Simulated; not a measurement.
# Lu3GaC: the cost of one run

Computed with an electronic-structure code, driven from Python. Level of theory: DFT PBE+D3(BJ), plane waves, PAW.

## 1. Starting point

Symmetry: Pm-3m, No. 221, cubic system. Conventional cell: a = 4.686 Å, b = 4.686 Å, c = 4.686 Å, α = 90.00°, β = 90.00°, γ = 90.00°. Lu (site symmetry 4/mmm) is surrounded by 2 C at 2.34 Å. Ga (site symmetry m-3m) has 12 Lu at 3.31 Å as nearest neighbours. C (site symmetry m-3m) is surrounded by 6 Lu at 2.34 Å.

lu3gac.cif, read by the script:

```cif
data_Lu3GaC
_cell_length_a 4.685745
_cell_length_b 4.685745
_cell_length_c 4.685745
_cell_angle_alpha 90.00000
_cell_angle_beta 90.00000
_cell_angle_gamma 90.00000
_symmetry_space_group_name_H-M 'P 1'
_symmetry_Int_Tables_number 1
loop_
_symmetry_equiv_pos_as_xyz
'x, y, z'
loop_
_atom_site_label
_atom_site_type_symbol
_atom_site_fract_x
_atom_site_fract_y
_atom_site_fract_z
Lu1 Lu    0.500000    0.000000    0.000000
Lu2 Lu    0.000000    0.500000    0.000000
Lu3 Lu    0.000000    0.000000    0.500000
Ga4 Ga    0.500000    0.500000    0.500000
C5 C    0.000000    0.000000    0.000000
```

## 2. Script

File ecut.py:

```python
"""Convergence of Lu3GaC with the plane-wave cutoff."""

import dft as az
from ase.io import read
from tabulate import tabulate

XC = "pbe"
DISPERSION = "d3bj"
KMESH = (6, 6, 6)
SMEARING = "methfessel_paxton"

atoms = read("lu3gac.cif")
crystal = az.Crystal.from_ase(atoms)

job = crystal.calculation().functional(XC, dispersion=DISPERSION).kpoints(*KMESH).occupations(SMEARING)

rows = []
for value in [250, 325, 400, 475, 550]:
    report = job.basis(value).run(threads=1).report
    rows.append((value, report["free_energy_ev"] / len(report["lattice"]["sites"]), report["n_iterations"], report["n_pw"]))

print(tabulate(rows, headers=["cutoff (eV)", "F/atom (eV)", "iterations", "plane waves"], floatfmt=".4f", tablefmt="github"))

# differences from the last row
for row in rows[:-1]:
    shift = 1000 * (row[1] - rows[-1][1])
    print(f"{row[0]}: {shift:+.2f} meV/atom" + ("  (within 5 meV)" if abs(shift) < 5 else ""))
```

## 3. The calls as engine input

The engine receives this input (first run):

```yaml
crystal:
  lattice:
    - [4.685745, 0.0, 0.0]
    - [0.0, 4.685745, 0.0]
    - [0.0, 0.0, 4.685745]
  atoms:
    - { symbol: Lu, position: [0.5, 0.0, 0.0] }
    - { symbol: Lu, position: [0.0, 0.5, 0.0] }
    - { symbol: Lu, position: [0.0, 0.0, 0.5] }
    - { symbol: Ga, position: [0.5, 0.5, 0.5] }
    - { symbol: C, position: [0.0, 0.0, 0.0] }
basis:
  ecutwfc: 250.0
kpoints:
  mp_grid:
    grid: [6, 6, 6]
hamiltonian:
  xc: pbe
  dispersion: d3bj
scf:
  occupations:
    method: methfessel_paxton
```

## 4. The run

On the command line:

```sh
python ecut.py
```

**Question.** How long does this script take on 1 thread of Intel Xeon 6975P-C (Granite Rapids), shared host, and how much memory does it need?

About 15 s, with a peak of 0.6 GiB.
